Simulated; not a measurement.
What does this script print? It uses an electronic-structure code through its Python package.

`bde_ch6clnsn.py`
```python
# -*- coding: utf-8 -*-
"""X-H bond energies of CH6ClNSn without relaxation."""

import dft as az


def total_energy(molecule, charge=0, unpaired=0):
    calc = (
        molecule.calculation()
        .basis(gaussian="def2-SVP")
        .functional("pbe0")
    )
    if charge:
        calc = calc.charge(charge)
    if unpaired:
        calc = calc.spin("collinear", total=unpaired)
    report = calc.run(threads=1).report
    if report["published_state_doubts"]:
        print("  doubts:", report["published_state_doubts"])
    return report["free_energy_ev"]

def without(molecule, index):
    rest = az.Crystal.molecule()
    for i, site in enumerate(molecule.cartesian_sites):
        if i != index:
            rest = rest.atom(site.symbol, site.position_ang)
    return rest

geometry_ang = [
    ("C", [-0.7409, 1.242, 0.0605]),
    ("Sn", [-0.0901, -0.6379, -0.5875]),
    ("N", [1.489, -1.187, 0.5617]),
    ("Cl", [-1.7386, -2.2065, -0.3452]),
    ("H", [-1.6546, 1.5802, -0.592]),
    ("H", [-1.0985, 1.2486, 1.1114]),
    ("H", [0.051, 2.0349, -0.0594]),
    ("H", [0.443, -0.5351, -2.2715]),
    ("H", [1.1934, -1.1689, 1.6078]),
    ("H", [2.2293, -0.4214, 0.5172]),
]
ch6clnsn = az.Crystal.molecule()
for symbol, xyz in geometry_ang:
    ch6clnsn = ch6clnsn.atom(symbol, xyz)

whole = total_energy(ch6clnsn, 0)
hydrogen = total_energy(az.Crystal.molecule().atom("H", (0, 0, 0)), 0, 1)
print(f"E(molecule) = {whole:.5f} eV, E(H) = {hydrogen:.5f} eV")
for index in [6, 7, 9]:
    radical = total_energy(without(ch6clnsn, index), 0, 1)
    print(f"H{index}: homolysis {(radical + hydrogen - whole):.3f} eV")
```

`python bde_ch6clnsn.py` gives:
```text
E(molecule) = -20966.64495 eV, E(H) = -13.61361 eV
H6: homolysis 4.920 eV
H7: homolysis 3.240 eV
H9: homolysis 4.680 eV
```

Notes:
- These settings explore the input space; basis and method may be short of convergence.
- The geometry is a force-field or estimated start, not a minimum of this method, and the basis set is short of its limit. All parts are taken at fixed geometry, without zero-point energy.
- def2 sets replace the cores of elements past krypton by effective core potentials.
- The spin-orbit lowering of heavy atoms is left out.
- Finished in 29 s on 1 thread of Arm Neoverse V1 (shared host), peak memory 0.35 GiB.
